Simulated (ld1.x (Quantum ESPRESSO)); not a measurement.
# A TM potential for dysprosium, from input to tests

Do these settings give a usable potential? It is generated, then checked for transferability, scattering, ghosts and hardness.

Program: ld1.x (Quantum ESPRESSO) 7.5. Reference atom: PBE, scalar-relativistic, spherical and spin-unpolarised. All values are calculated.

### 1 Starting point

The settings as typed:

- element: dysprosium (Dy, Z = 66)
- type: norm-conserving Troullier–Martins (Kleinman–Bylander form)
- frozen core: [Kr] 4d10
- valence charge: 20
- reference configuration: 4f10 5s2 5p6 5d0 6s0 6p0 (charge +2)
- partial waves: 5s (bound): rc 1.45 bohr; 5p (bound): rc 1.55 bohr; 5d (bound, empty): rc 3.00 bohr; 4f (bound): rc 1.35 bohr
- local potential: all-electron potential smoothed inside 1.45 bohr (lloc = -1)
- core correction: Bessel-smoothed model core, default radius (core density twice the valence density)

An earlier all-electron run gives the scale for the radii.

All-electron outer shells of the reference configuration (PBE, scalar-relativistic, ld1.x):

```csv
shell,level (eV),outermost node (bohr),outermost maximum (bohr)
4p,-305.53,0.28,0.51
4d,-166.96,0.26,0.53
5s,-63.03,0.63,1.16
5p,-39.39,0.67,1.33
4f,-17.08,–,0.54
6s,-14.52,1.55,3.04
5d,-13.56,0.76,1.94
6p,-10.14,1.86,3.75
```

### 2 The generation run

File Dy.in:

```
 &input
   title='Dy', zed=66., rel=1, dft='PBE', iswitch=3,
   config='[Xe] 4f10 5d0 6s0 6p0',
   nld=4, rlderiv=3.25, eminld=-7.0, emaxld=5.0, deld=0.02
 /
 &inputp
   pseudotype=2, tm=.true., lloc=-1, rcloc=1.45,
   nlcc=.true., new_core_ps=.true.,
   file_pseudopw='Dy.UPF', file_wfcaegen='ae.wfc', file_wfcncgen='nc.wfc', file_beta='beta', file_chi='chi'
 /
4
5S  1  0   2.00   0.00  1.45  1.45  0.0
5P  2  1   6.00   0.00  1.55  1.55  0.0
5D  3  2   0.00   0.00  3.00  3.00  0.0
4F  4  3  10.00   0.00  1.35  1.35  0.0
 &test
   configts(1)='4f10 5s2 5p6 5d0 6s0 6p0'
 /
```

Run with:

```console
ld1.x < Dy.in > Dy.out
```

The output, Dy.out (without the banner and most projector matrices):

```text
     Program LD1 v.7.5
     --------------------------- All-electron run ----------------------------

     Dy
     scalar relativistic calculation

     atomic number is 66.00
     dft =PBE   lsd =0 sic =0 latt =0  beta=0.20 tr2=1.0E-14
     Exchange-correlation= PBE
                           (   1   4   3   4   0   0   0)
     mesh =1265 r(mesh) = 100.51885 a.u. xmin = -7.00 dx = 0.01250
     1 Ry =  13.60569312 eV, c = 137.03599908

     n l     nl                  e(Ry)          e(Ha)          e(eV)
     1 0     1S 1( 2.00)     -3945.1807     -1972.5903    -53676.9174
     2 0     2S 1( 2.00)      -657.8147      -328.9073     -8950.0246
     2 1     2P 1( 6.00)      -583.7375      -291.8687     -7942.1529
     3 0     3S 1( 2.00)      -147.2146       -73.6073     -2002.9567
     3 1     3P 1( 6.00)      -124.4781       -62.2391     -1693.6115
     4 0     4S 1( 2.00)       -29.9382       -14.9691      -407.3294
     4 1     4P 1( 6.00)       -22.4559       -11.2280      -305.5286
     3 2     3D 1(10.00)       -95.2628       -47.6314     -1296.1158
     5 0     5S 1( 2.00)        -4.6329        -2.3164       -63.0338
     5 1     5P 1( 6.00)        -2.8951        -1.4475       -39.3892
     4 2     4D 1(10.00)       -12.2715        -6.1357      -166.9617
     4 3     4F 1(10.00)        -1.2551        -0.6275       -17.0759
     5 2     5D 1( 0.00)        -0.9965        -0.4982       -13.5578
     6 0     6S 1( 0.00)        -1.0669        -0.5334       -14.5157
     6 1     6P 1( 0.00)        -0.7450        -0.3725       -10.1367

     final scf error:  3.6E-15 reached in  31 iterations

     Etot =  -24313.202567 Ry,  -12156.601283 Ha, -330797.972961 eV

     Ekin =   26233.401952 Ry,   13116.700976 Ha,  356923.616526 eV
     Encl =  -59437.043788 Ry,  -29718.521894 Ha, -808682.177915 eV
     Eh   =    9415.858249 Ry,    4707.929124 Ha,  128109.277822 eV
     Exc  =    -525.418979 Ry,    -262.709490 Ha,   -7148.689394 eV

     normalization and overlap integrals

     s(1S/1S) =  1.000000  <r> =   0.0211  <r2> =    0.0006  r(max) =   0.0134
     s(2S/2S) =  1.000000  <r> =   0.0898  <r2> =    0.0095  r(max) =   0.0760
     s(2P/2P) =  1.000000  <r> =   0.0795  <r2> =    0.0077  r(max) =   0.0614
     s(3S/3S) =  1.000000  <r> =   0.2345  <r2> =    0.0628  r(max) =   0.2145
     s(3P/3P) =  1.000000  <r> =   0.2334  <r2> =    0.0631  r(max) =   0.2118
     s(4S/4S) =  1.000000  <r> =   0.5299  <r2> =    0.3170  r(max) =   0.4955
     s(4P/4P) =  1.000000  <r> =   0.5617  <r2> =    0.3589  r(max) =   0.5145
     s(3D/3D) =  1.000000  <r> =   0.2121  <r2> =    0.0528  r(max) =   0.1734
     s(5S/5S) =  1.000000  <r> =   1.2998  <r2> =    1.9023  r(max) =   1.1593
     s(5P/5P) =  1.000000  <r> =   1.5346  <r2> =    2.6769  r(max) =   1.3302
     s(4D/4D) =  1.000000  <r> =   0.6099  <r2> =    0.4320  r(max) =   0.5341
     s(4F/4F) =  1.000000  <r> =   0.8670  <r2> =    1.0226  r(max) =   0.5408
     s(5D/5D) =  1.000000  <r> =   2.4694  <r2> =    7.1589  r(max) =   1.9355
     s(6S/6S) =  1.000000  <r> =   3.3823  <r2> =   12.7777  r(max) =   3.0354
     s(6P/6P) =  1.000000  <r> =   4.1621  <r2> =   19.4002  r(max) =   3.7541

     ------------------------ End of All-electron run ------------------------

     --------------------- Generating NC pseudopotential ---------------------

      Generating local potential from pseudized AE potential:
      Matching radius rcloc =   1.4500

      Local pseudo, rcloc= 1.434 Estimated cut-off energy=    11.75 Ry

      Computing core charge for nlcc:

       r > 0.75 : true rho core
      Core charge pseudized with two Bessel functions
      Integrated core pseudo-charge :  27.09

      Wfc   5S  rcut= 1.434  Using Troullier-Martins method

      Wfc   5P  rcut= 1.545  Using Troullier-Martins method

      Wfc   5D  rcut= 3.035  Using Troullier-Martins method

      Wfc   4F  rcut= 1.364  Using Troullier-Martins method

     ------------------- End of pseudopotential generation -------------------

     [... the all-electron block is printed once more ...]


     Computing logarithmic derivative in   3.25149
     Computing logarithmic derivative in   3.25149
     Computing the partial wave expansion
     R is outside the sphere for l=    0 j= 0.00
     R is outside the sphere for l=    1 j= 0.00
     R is outside the sphere for l=    2 j= 0.00
     R is outside the sphere for l=    3 j= 0.00

     ---------------------- Testing the pseudopotential ----------------------

     Dy
     scalar relativistic calculation

     atomic number is 66.00   valence charge is 20.00
     dft =PBE   lsd =0 sic =0 latt =0  beta=0.20 tr2=1.0E-14
     mesh =1265 r(mesh) = 100.51885 xmin = -7.00 dx = 0.01250

     n l     nl             e AE (Ry)        e PS (Ry)    De AE-PS (Ry)
     4 3     4F   1(10.00)       -1.25505       -1.25505       -0.00000
     1 0     5S   1( 2.00)       -4.63290       -4.63293        0.00003
     2 1     5P   1( 6.00)       -2.89505       -2.89507        0.00002
     3 2     5D   1( 0.00)       -0.99648       -0.99648        0.00000
     2 0     6S   1( 0.00)       -1.06688       -1.15443        0.08755  !
     3 1     6P   1( 0.00)       -0.74504       -0.74832        0.00328

     eps = 2.1E-15  iter =  7

     Etot =  -24313.202567 Ry,  -12156.601283 Ha, -330797.972961 eV
     Etotps =  -394.276996 Ry,    -197.138498 Ha,   -5364.411807 eV

     Ekin =     306.946612 Ry,     153.473306 Ha,    4176.221413 eV
     Encl =    -666.397724 Ry,    -333.198862 Ha,   -9066.802930 eV
     Ehrt =     253.620599 Ry,     126.810300 Ha,    3450.684042 eV
     Ecxc =    -148.715070 Ry,     -74.357535 Ha,   -2023.371600 eV
     (Ecc =    -106.569630 Ry,     -53.284815 Ha,   -1449.953677 eV)
     Epseu=    -139.731413 Ry,     -69.865707 Ha,   -1901.142731 eV

     ---------------------- End of pseudopotential test ----------------------
```

It took 1.9 s on 1 thread of Neoverse-V2, shared host. (Generation and the later configuration tests together.)

All-electron and pseudo partial waves u(r) = r·R(r), from the program's wave files:

```
r (bohr)    5s AE   5s PS
   0.150   0.3302  0.0637
   0.300  -0.2051  0.1428
   0.450  -0.5356  0.2548
   0.600  -0.1073  0.4158
   0.750   0.4453  0.6252
   0.900   0.8265  0.8426
   1.050   1.0049  0.9941
   1.200   1.0324  1.0298
   1.350   0.9687  0.9687
   1.500   0.8592  0.8592
   1.650   0.7340  0.7340
   1.800   0.6105  0.6105
   1.950   0.4980  0.4980
   2.100   0.4002  0.4002
   2.250   0.3178  0.3178
   2.400   0.2502  0.2502
   2.550   0.1955  0.1955
   2.700   0.1519  0.1519
   2.850   0.1174  0.1174
   3.000   0.0904  0.0904
   3.150   0.0693  0.0693
   3.300   0.0530  0.0530
   3.450   0.0404  0.0404
   3.600   0.0307  0.0307
   3.750   0.0232  0.0232
   3.900   0.0176  0.0176
```

(Part 1 of 2 ends here.)
